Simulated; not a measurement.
**CsBr (rocksalt type): testing the settings of optics runs**

Aim: run 3 optics inputs for CsBr (rocksalt type) as typed, and read from each log whether it ends well.

Program: an electronic-structure code. Level of theory: plane waves, PAW; the settings change from run to run, as each input shows. These are calculated values, not measurements.

1 further run of the same task is left out (it didn't finish). Runs told in other sessions of the task aren't counted.

### Step 1. The structure to begin with

Symmetry: Fm-3m, No. 225, cubic system. Conventional cell: a = 7.314 Å, b = 7.314 Å, c = 7.314 Å, α = 90.00°, β = 90.00°, γ = 90.00°. Cs (site symmetry m-3m) is surrounded by 6 Br at 3.66 Å. Br (site symmetry m-3m) has 6 Cs at 3.66 Å in its first shell of neighbours.

Structure file:

```cif
data_structure
_symmetry_space_group_name_H-M 'P 1'
_symmetry_Int_Tables_number 1
_cell_length_a 5.1717
_cell_length_b 5.1717
_cell_length_c 5.1717
_cell_angle_alpha 60.000
_cell_angle_beta 60.000
_cell_angle_gamma 60.000
_cell_volume 97.81
loop_
_atom_site_label
_atom_site_type_symbol
_atom_site_fract_x
_atom_site_fract_y
_atom_site_fract_z
_atom_site_occupancy
Cs1 Cs 0.00000 0.00000 0.00000 1
Br1 Br 0.50000 0.50000 0.50000 1
```

The cell was relaxed beforehand with r2SCAN; those runs aren't shown. No run includes spin-orbit coupling, which matters for Cs.

For scale, an earlier run with the standard settings (PBE, 4×4×4, gaussian width 0.1 eV, scissors 0 eV) gave ε∞ 2.84; tallest peak of ε₂: 4.1 at 8.50 eV.

### Step 2. Run 1

Input file input.yaml:

```yaml
crystal:
  lattice:
    - [0.0, 3.6569616797, 3.6569616797]
    - [3.6569616797, 0.0, 3.6569616797]
    - [3.6569616797, 3.6569616797, 0.0]
  atoms:
    - { symbol: Cs, position: [0.0, 0.0, 0.0] }
    - { symbol: Br, position: [0.5, 0.5, 0.5] }
kpoints:
  mp_grid: { grid: [4, 4, 4] }
hamiltonian:
  xc: r2scan
scf:
  occupations: { method: fixed }
output:
  optics:
    e_range: [2, 15]
    de: 0.1
    sigma: 0.25
    scissors: 1.5
    scheme: fermi_dirac
    bands: auto
```

On the command line:

```console
> dft run input.yaml --threads 4 --pin off --max-ram 3686MiB --backend cpu --events-out ev --progress --plain --runs-dir out
```

Output:

```text
Warning: RAYON_NUM_THREADS=4 ignored (pool sized by the plan → 4); use --threads N
Engine: dft, aarch64-unknown-linux-gnu
Pseudopotentials: kind: paw
Pseudopotential: Cs, paw, valence charge 9, recommended cutoff 500 eV (meta_gga), Cs.paw
Pseudopotential: Br, paw, valence charge 7, recommended cutoff 500 eV (meta_gga), Br.paw
Functional definition: r2SCAN
  parameter k0 = 0.174
  parameter k1 = 0.065
  parameter a1 = 4.9479
  exchange = r2scan_x(k0 = k0, k1 = k1, a1 = a1)
  correlation = r2scan_c
Crystal: 2 atoms, lattice volume = 97.812 Å³
Basis set: ecut = 500 eV, 2445 PW (Γ), exchange–correlation on 160×160×160 points (64 copies of the dense FFT grid, shifted against one another)
Bands: 12, of which v1, the nominal top of the filled ones, is band 8 counted from 1 (7 counted from 0)
Symmetry: 48 space group operations
Space group: Fm-3m (ITA 225), of the structure as read, at distance tolerance 4.6e-5 Å
k-points: 8 of 64
Non-local potential: Cs, projectors of the file, l = 0: 3, l = 1: 2, l = 2: 2, l = 3: 2
Non-local potential: Br, projectors of the file, l = 0: 2, l = 1: 2, l = 2: 2
PAW form: soft (Blöchl's): semilocal exchange-correlation on the pseudo side does not see the compensation charge
PAW frozen core: Cs, regenerated for the run's functional (the file was generated under x = pbe(κ = 0.804, μ = 0.2195149727645171), c = pbe(β = 0.06672455060314922))
PAW frozen core: Br, regenerated for the run's functional (the file was generated under x = pbe(κ = 0.804, μ = 0.2195149727645171), c = pbe(β = 0.06672455060314922))
PAW one-centre angular grid: Cs, 302 points (default); XC on 160 Gauss nodes
PAW one-centre angular grid: Br, 302 points (default); XC on 160 Gauss nodes
Initial density: superposition of atomic densities (neutral atoms: chi_scale 0, normalization atom), corrected by the library's trained network
Initial wavefunctions: pseudopotential atomic-orbital guess
Functional: x = r2scan, c = r2scan; τ floored in thin density (d = 2e-4 eV/Å³)
SCF iter   1: F=—  HF=-8482.804862 eV  |F-HF|=—  |Δ(HF+E_count)|=         —  Δρ=2.26e-3  dr2=6.22e-3  dr2_τ=2.18e-3  ethr=1.77e-3  ⟨swp⟩=5.8  Hψ=560  notcnv=0  defer=14
preconditioner: auto → none  [insulator: Δε(μ)=5.047 eV  Ē_g=12.307 eV  n_scr=14 (ndim 8)  ℏωp=14.0 eV  f_vac=0.096  ε∞_Penn≈2.3]
SCF iter   2: F=—  HF=-8482.824297 eV  |F-HF|=—  |Δ(HF+E_count)|=   1.94e-2  Δρ=8.60e-4  dr2=4.38e-4  dr2_τ=8.80e-5  ethr=3.89e-5  ⟨swp⟩=3.0  Hψ=262  notcnv=0  defer=14
SCF iter   3: F=—  HF=-8482.824456 eV  |F-HF|=—  |Δ(HF+E_count)|=   1.59e-4  Δρ=2.72e-4  dr2=4.53e-5  dr2_τ=8.27e-6  ethr=2.74e-6  ⟨swp⟩=2.0  Hψ=176  notcnv=0  defer=14
SCF iter   4: F=—  HF=-8482.824491 eV  |F-HF|=—  |Δ(HF+E_count)|=   3.51e-5  Δρ=6.64e-5  dr2=2.65e-6  dr2_τ=4.24e-7  ethr=2.83e-7  ⟨swp⟩=2.9  Hψ=174  notcnv=0  defer=14
SCF iter   5: F=—  HF=-8482.824497 eV  |F-HF|=—  |Δ(HF+E_count)|=   5.76e-6  Δρ=3.70e-6  dr2=1.25e-8  dr2_τ=2.49e-9  ethr=1.65e-8  ⟨swp⟩=2.0  Hψ=160  notcnv=0  defer=5
SCF iter   6: F=—  HF=-8482.824495 eV  |F-HF|=—  |Δ(HF+E_count)|=   2.64e-6  Δρ=8.02e-7  dr2=4.39e-10  dr2_τ=8.46e-11  ethr=7.83e-11  ⟨swp⟩=2.0  Hψ=160  notcnv=0
SCF iter   7: F=—  HF=-8482.824495 eV  |F-HF|=—  |Δ(HF+E_count)|=   1.60e-9  Δρ=1.17e-7  dr2=2.99e-11  dr2_τ=2.29e-12  ethr=2.74e-12  ⟨swp⟩=2.0  Hψ=160  notcnv=0
SCF iter   8: F=-8482.824495 eV  HF=-8482.824495 eV  |F-HF|=1.82e-12  |Δ(HF+E_count)|=  1.82e-11  Δρ=1.63e-8  dr2=4.10e-13  dr2_τ=1.04e-13  ethr=1.00e-12  ⟨swp⟩=5.0  Hψ=445  notcnv=0
SCF 1 converged in 8 iterations: F = -8482.824495 eV  dr2 = 4.10e-13
NSCF: frozen V_eff on 8 k-points
Optics k sum: 0 of 8 k-points
[...]
NSCF: frozen V_eff on 1 k-points
output.optics: what the bands over the 47 summed would add to eps1, eps2 and the energy-loss function is held between a lower and an upper bound (8 Lanczos steps). eps1, eps2 and their loss function (loss_summed_bands) are given on every row as the summed bands alone make them. Along an axis, on a row where the two bounds hold the loss function to about 1 % of the greater of itself and 0.5 % of |1/eps|, its cell (loss_completed) is given, with the completed eps1 and eps2 that it is formed of (a cell that is left empty reads nan in the table and null in the record). The two bounds hold it so along every axis on all 131 rows up to 15.000 eV. Under auto the run first worked up to 19.524 eV and, since the loss function's greatest value, with its upper flank down to half of it, did not stand under that energy, then up to 24.500 eV. The run works to bound the rows up to 24.500 eV and no higher ones: a peak of the loss function over that energy may be left empty with no warning. To have the run work for it, set output.optics.bands.spectra_wanted_up_to to a higher energy. perfect_screening_sum, loss_f_sum_n_eff and, beside carriers, perfect_screening_limit are those of loss_summed_bands: over the bounded function the two sums would run over rows that are not all bounded, and lack what the bands left out lay past the top of the energy grid. Bounded is said of the bands left out alone, which are those that the basis at basis.ecutwfc holds: it says nothing of that cutoff, of the k-point mesh, of what the sum inside its cells errs by (eps2_relative_error), of the factors of all_electron_strengths, nor of how far the SCF is converged. The bands left out are taken at the k-points, and what their mean over the points' cells stands off that by is in neither bound: the run's estimate of it, which the test of a row counts in, is 0.01 % of |eps| at the most among the values given; where the mean stood off by over 0.5 % the points' spread read 0.1 to 3 times that
SCF converged after 8 iterations
Free energy (F): -8482.824495 eV
Harris-Foulkes:  -8482.824495 eV  (|F-HF|=1.82e-12)
Internal energy: -8482.824495 eV  (E = F + TS)
E sigma→0 (E₀):  -8482.824495 eV
Fermi energy:    0.763282 eV
--- Per-component energies (eV) ---
  E_band       = -91.816739
  E_kinetic    = 277.268278
  E_local      = -522.016478  (includes V_loc(G=0)·N_el)
  E_nonlocal   = 99.035494
  E_hartree    = 162.786396
  E_xc         = -414.495371
  E_vxc        = -254.109120  (∫ρ·V_xc dr)
  E_paw        = -7363.396508  (= ΣΔE_a)
  E_vpaw       = -30.318753  (= ΣTr[D̂ρ^β])
  E_aug_tail   = -0.000000  (compensation charges beyond the density's cutoff)
  E_vtau       = 12.751051  (kinetic-family band-sum trace: ∫τ·v_τ [+ j·A + Jᵃ·Aᵃ] dr)
  E_ewald      = -721.897991
  E_core_change = -0.108314  (= ΣΔE_core)
  E_smearing   = -0.000000  (= −TS)
  E_closure    = 0.000000  (closes the sum)
  Σ components = -8482.824495   (vs F -8482.824495, Δ=0.00e0)
--- Band table (eV; the first three rows and the last of 8) ---
  k-point 0: bands = ["-19.0855", "-11.6766", "-5.4892", "-5.4892", "-5.4892", "0.7633", "0.7633", "0.7633", "5.6711", "7.7776", "7.7776", "7.7776"]
  k-point 1: bands = ["-19.0749", "-11.6969", "-5.5146", "-5.4921", "-5.4921", "0.3912", "0.5913", "0.5913", "6.8182", "7.6284", "8.4176", "8.4176"]
  k-point 2: bands = ["-19.0643", "-11.7172", "-5.5404", "-5.4947", "-5.4947", "0.0906", "0.4323", "0.4323", "7.9533", "8.0921", "9.5649", "9.5649"]
  k-point 7: bands = ["-19.0588", "-11.6866", "-5.6930", "-5.6930", "-5.4976", "0.3772", "0.6703", "0.6703", "7.5908", "7.5908", "8.9185", "9.7859"]
```

It took 6.1 s on 4 threads of Arm Neoverse V2, shared host; peak memory 0.75 GiB.

optics.tsv begins:

```
# eps_inf(xx yy zz) = 2.439065 2.439065 2.439065
# eps_inf_bands = all
# eps_inf_summed_bands(xx yy zz) = 2.431936 2.431936 2.431936
# eps_inf_completed(xx yy zz) = 2.439065 2.439065 2.439065
# eps2_relative_error = 0.0029
# eps_inf_relative_error = 0.0038
# f_sum_n_eff(xx yy zz) = 16.582245 16.582245 16.582245 of n_electrons = 16.000000
# n_bands = 47
# n_bands_set_by = photon_energy
# valid_up_to_ev = 26.046807
# least_direct_gap_ev = 4.907781e0 at k(fractional) = 0.000000 0.000000 0.000000, k_point = 0, channel = 0, bands = 7 8 (counted from 0)
```

The dielectric function from optics.tsv (isotropic), one row in 3:

```
E (eV)  ε₂ xx  ε₁ xx
  5.10   0.00   2.90
  5.40   0.01   3.00
  5.70   0.02   3.13
  6.00   0.06   3.31
  6.30   0.16   3.52
  6.60   0.35   3.74
  6.90   0.63   3.91
  7.20   0.99   4.01
  7.50   1.37   3.99
  7.80   1.74   3.89
  8.10   2.11   3.69
  8.40   2.42   3.35
  8.70   2.55   2.88
  9.00   2.37   2.48
  9.30   2.09   2.46
  9.60   2.18   2.68
  9.90   2.57   2.59
 10.20   2.78   2.20
 10.50   2.80   1.84
 10.80   2.79   1.46
 11.10   2.59   1.02
 11.40   2.19   0.69
 11.70   1.65   0.60
 12.00   1.18   0.82
 12.30   0.94   1.19
 12.60   0.90   1.57
 12.90   1.01   1.91
 13.20   1.26   2.16
 13.50   1.59   2.25
 13.80   1.87   2.22
 14.10   2.10   2.16
 14.40   2.38   2.06
 14.70   2.67   1.82
 15.00   2.81   1.43
```

Tallest peaks of ε₂: 2.6 at 8.70 eV, 2.8 at 10.60 eV. ε₂ still climbs above these at the end of the range, so the main peak lies higher.

### Step 3. Run 2

input.yaml, as its differences from that of step 2:

```diff
@@ -11,3 +11,3 @@
 hamiltonian:
-  xc: r2scan
+  xc: pbesol
 scf:
@@ -16,7 +16,11 @@
   optics:
-    e_range: [2, 15]
-    de: 0.1
-    sigma: 0.25
-    scissors: 1.5
+    e_range: [0, 6]
+    de: 0.2
+    sigma: 0.05
+    scissors: 0
     scheme: fermi_dirac
-    bands: auto
+    bands: { spectra_wanted_up_to: 6 }
+  write_density: true
+  write_potential: true
+  elf: true
+  volumetric_format: npy
```

On the command line:

```console
> dft run input.yaml --threads 4 --pin off --max-ram 3686MiB --backend cpu --events-out ev --progress --plain --runs-dir out
```

Output:

```text
Warning: RAYON_NUM_THREADS=4 ignored (pool sized by the plan → 4); use --threads N
Engine: dft, aarch64-unknown-linux-gnu
Pseudopotentials: kind: paw
Pseudopotential: Cs, paw, valence charge 9, recommended cutoff 420 eV (normal), Cs.paw
Pseudopotential: Br, paw, valence charge 7, recommended cutoff 420 eV (normal), Br.paw
Functional definition: PBEsol
  exchange = pbesol_x
  correlation = pbesol_c
Crystal: 2 atoms, lattice volume = 97.812 Å³
Basis set: ecut = 420 eV, 1917 PW (Γ)
Bands: 12, of which v1, the nominal top of the filled ones, is band 8 counted from 1 (7 counted from 0)
Symmetry: 48 space group operations
Space group: Fm-3m (ITA 225), of the structure as read, at distance tolerance 4.6e-5 Å
k-points: 8 of 64
Non-local potential: Cs, projectors of the file, l = 0: 3, l = 1: 2, l = 2: 2, l = 3: 2
Non-local potential: Br, projectors of the file, l = 0: 2, l = 1: 2, l = 2: 2
PAW form: soft (Blöchl's): semilocal exchange-correlation on the pseudo side does not see the compensation charge
PAW frozen core: Cs, regenerated for the run's functional, and the local potential with it (the file was generated under x = pbe(κ = 0.804, μ = 0.2195149727645171), c = pbe(β = 0.06672455060314922))
PAW frozen core: Br, regenerated for the run's functional, and the local potential with it (the file was generated under x = pbe(κ = 0.804, μ = 0.2195149727645171), c = pbe(β = 0.06672455060314922))
PAW one-centre angular grid: Cs, 194 points (default); XC on 64 Gauss nodes
PAW one-centre angular grid: Br, 110 points (default); XC on 64 Gauss nodes
Initial density: superposition of atomic densities (neutral atoms: chi_scale 0, normalization atom), corrected by the library's trained network
Initial wavefunctions: pseudopotential atomic-orbital guess
Functional: x = pbesol(κ = 0.804, μ = 0.12345679012345678), c = pbesol(β = 0.046)
SCF iter   1: F=—  HF=-8325.832290 eV  |F-HF|=—  |Δ(HF+E_count)|=         —  Δρ=1.23e-3  dr2=2.62e-3  ethr=1.77e-3  ⟨swp⟩=5.6  Hψ=547  notcnv=0  defer=14
preconditioner: auto → none  [insulator: Δε(μ)=4.200 eV  Ē_g=11.458 eV  n_scr=14 (ndim 8)  ℏωp=14.0 eV  f_vac=0.102  ε∞_Penn≈2.5]
SCF iter   2: F=—  HF=-8325.831899 eV  |F-HF|=—  |Δ(HF+E_count)|=   3.91e-4  Δρ=5.77e-4  dr2=1.85e-4  ethr=1.64e-5  ⟨swp⟩=2.9  Hψ=244  notcnv=0  defer=14
SCF iter   3: F=—  HF=-8325.832002 eV  |F-HF|=—  |Δ(HF+E_count)|=   1.03e-4  Δρ=2.36e-4  dr2=4.03e-5  ethr=1.16e-6  ⟨swp⟩=2.5  Hψ=158  notcnv=0  defer=14
SCF iter   4: F=—  HF=-8325.832038 eV  |F-HF|=—  |Δ(HF+E_count)|=   3.63e-5  Δρ=1.44e-5  dr2=1.81e-7  ethr=2.52e-7  ⟨swp⟩=2.4  Hψ=160  notcnv=0  defer=13
SCF iter   5: F=—  HF=-8325.832037 eV  |F-HF|=—  |Δ(HF+E_count)|=   1.60e-6  Δρ=3.86e-6  dr2=8.19e-9  ethr=1.13e-9  ⟨swp⟩=2.1  Hψ=157  notcnv=0  defer=6
SCF iter   6: F=—  HF=-8325.832037 eV  |F-HF|=—  |Δ(HF+E_count)|=   7.42e-8  Δρ=4.71e-7  dr2=3.63e-10  ethr=5.12e-11  ⟨swp⟩=2.0  Hψ=153  notcnv=0  defer=6
SCF iter   7: F=-8325.832037 eV  HF=-8325.832037 eV  |F-HF|=9.09e-12  |Δ(HF+E_count)|=  1.04e-10  Δρ=4.20e-8  dr2=1.70e-12  ethr=1.00e-12  ⟨swp⟩=4.6  Hψ=536  notcnv=0
SCF 1 converged in 7 iterations: F = -8325.832037 eV  dr2 = 1.70e-12
NSCF: frozen V_eff on 8 k-points
Optics k sum: 0 of 8 k-points
[...]
NSCF: frozen V_eff on 1 k-points
output.optics: what the bands over the 18 summed would add to eps1, eps2 and the energy-loss function is held between a lower and an upper bound (10 Lanczos steps). eps1, eps2 and their loss function (loss_summed_bands) are given on every row as the summed bands alone make them. Along an axis, on a row where the two bounds hold the loss function to about 1 % of the greater of itself and 0.5 % of |1/eps|, its cell (loss_completed) is given, with the completed eps1 and eps2 that it is formed of (a cell that is left empty reads nan in the table and null in the record). The two bounds hold it so along every axis on all 31 rows up to 6.000 eV. The run works to bound the rows up to 6.000 eV and no higher ones: a peak of the loss function over that energy may be left empty with no warning. To have the run work for it, set output.optics.bands.spectra_wanted_up_to to a higher energy. perfect_screening_sum, loss_f_sum_n_eff and, beside carriers, perfect_screening_limit are those of loss_summed_bands: over the bounded function the two sums would run over rows that are not all bounded, and lack what the bands left out lay past the top of the energy grid. Bounded is said of the bands left out alone, which are those that the basis at basis.ecutwfc holds: it says nothing of that cutoff, of the k-point mesh, of what the sum inside its cells errs by (eps2_relative_error), of the factors of all_electron_strengths, nor of how far the SCF is converged. The bands left out are taken at the k-points, and what their mean over the points' cells stands off that by is in neither bound: the run's estimate of it, which the test of a row counts in, is 0.27 % of |eps| at the most among the values given; where the mean stood off by over 0.5 % the points' spread read 0.1 to 3 times that
SCF converged after 7 iterations
Free energy (F): -8325.832037 eV
Harris-Foulkes:  -8325.832037 eV  (|F-HF|=9.09e-12)
Internal energy: -8325.832037 eV  (E = F + TS)
E sigma→0 (E₀):  -8325.832037 eV
Fermi energy:    1.042491 eV
--- Per-component energies (eV) ---
  E_band       = -84.727085
  E_kinetic    = 276.355807
  E_local      = -523.242743  (includes V_loc(G=0)·N_el)
  E_nonlocal   = 101.602079
  E_hartree    = 162.434502
  E_xc         = -435.033044
  E_vxc        = -230.980952  (∫ρ·V_xc dr)
  E_paw        = -7186.287075  (= ΣΔE_a)
  E_vpaw       = -33.330269  (= ΣTr[D̂ρ^β])
  E_aug_tail   = -0.000001  (compensation charges beyond the density's cutoff)
  E_ewald      = -721.897991
  E_core_change = 0.236430  (= ΣΔE_core)
  E_smearing   = -0.000000  (= −TS)
  E_closure    = 0.000000  (closes the sum)
  Σ components = -8325.832037   (vs F -8325.832037, Δ=0.00e0)
--- Band table (eV; the first three rows and the last of 8) ---
  k-point 0: bands = ["-18.3125", "-10.9953", "-5.0546", "-5.0546", "-5.0546", "1.0425", "1.0425", "1.0425", "5.2657", "7.4597", "7.4597", "7.4597"]
  k-point 1: bands = ["-18.3027", "-11.0137", "-5.0856", "-5.0584", "-5.0584", "0.6429", "0.8613", "0.8613", "6.4381", "7.3783", "8.0794", "8.0794"]
  k-point 2: bands = ["-18.2927", "-11.0322", "-5.1168", "-5.0620", "-5.0620", "0.3314", "0.6957", "0.6957", "7.6986", "7.8357", "9.1802", "9.1802"]
  k-point 7: bands = ["-18.2875", "-11.0026", "-5.2624", "-5.2624", "-5.0675", "0.6346", "0.9454", "0.9454", "7.3631", "7.3631", "8.3770", "9.1231"]
```

Run time: 3.5 s. Hardware: 4 threads of Arm Neoverse V2, shared host; peak memory 0.55 GiB.

optics.tsv begins:

```
# eps_inf(xx yy zz) = 2.874772 2.874772 2.874772
# eps_inf_bands = all
# eps_inf_summed_bands(xx yy zz) = 2.693283 2.693283 2.693283
# eps_inf_completed(xx yy zz) = 2.874772 2.874772 2.874772
# eps2_relative_error = 0.0075
# eps_inf_relative_error = 0.0089
# f_sum_n_eff(xx yy zz) = 11.766084 11.766084 11.766084 of n_electrons = 16.000000
# n_bands = 18
# n_bands_set_by = photon_energy
# valid_up_to_ev = 11.135084
# least_direct_gap_ev = 4.223202e0 at k(fractional) = 0.000000 0.000000 0.000000, k_point = 0, channel = 0, bands = 7 8 (counted from 0)
```

The dielectric function from optics.tsv (isotropic), one row in 2 (narrow peaks fall between the rows):

```tsv
E (eV)	ε₂ xx	ε₁ xx
1.20	0.00	2.73
1.60	0.00	2.77
2.00	0.00	2.81
2.40	0.00	2.88
2.80	0.00	2.96
3.20	0.00	3.07
3.60	0.00	3.23
4.00	0.00	3.49
4.40	0.31	3.89
4.80	0.59	4.06
5.20	1.22	4.40
5.60	1.80	4.22
6.00	2.34	4.05
```

The columns hold the bands summed alone, whose ε₁ at zero energy is 2.69, below the completed ε∞ of 2.87.

(Part 1 of 2 ends here.)
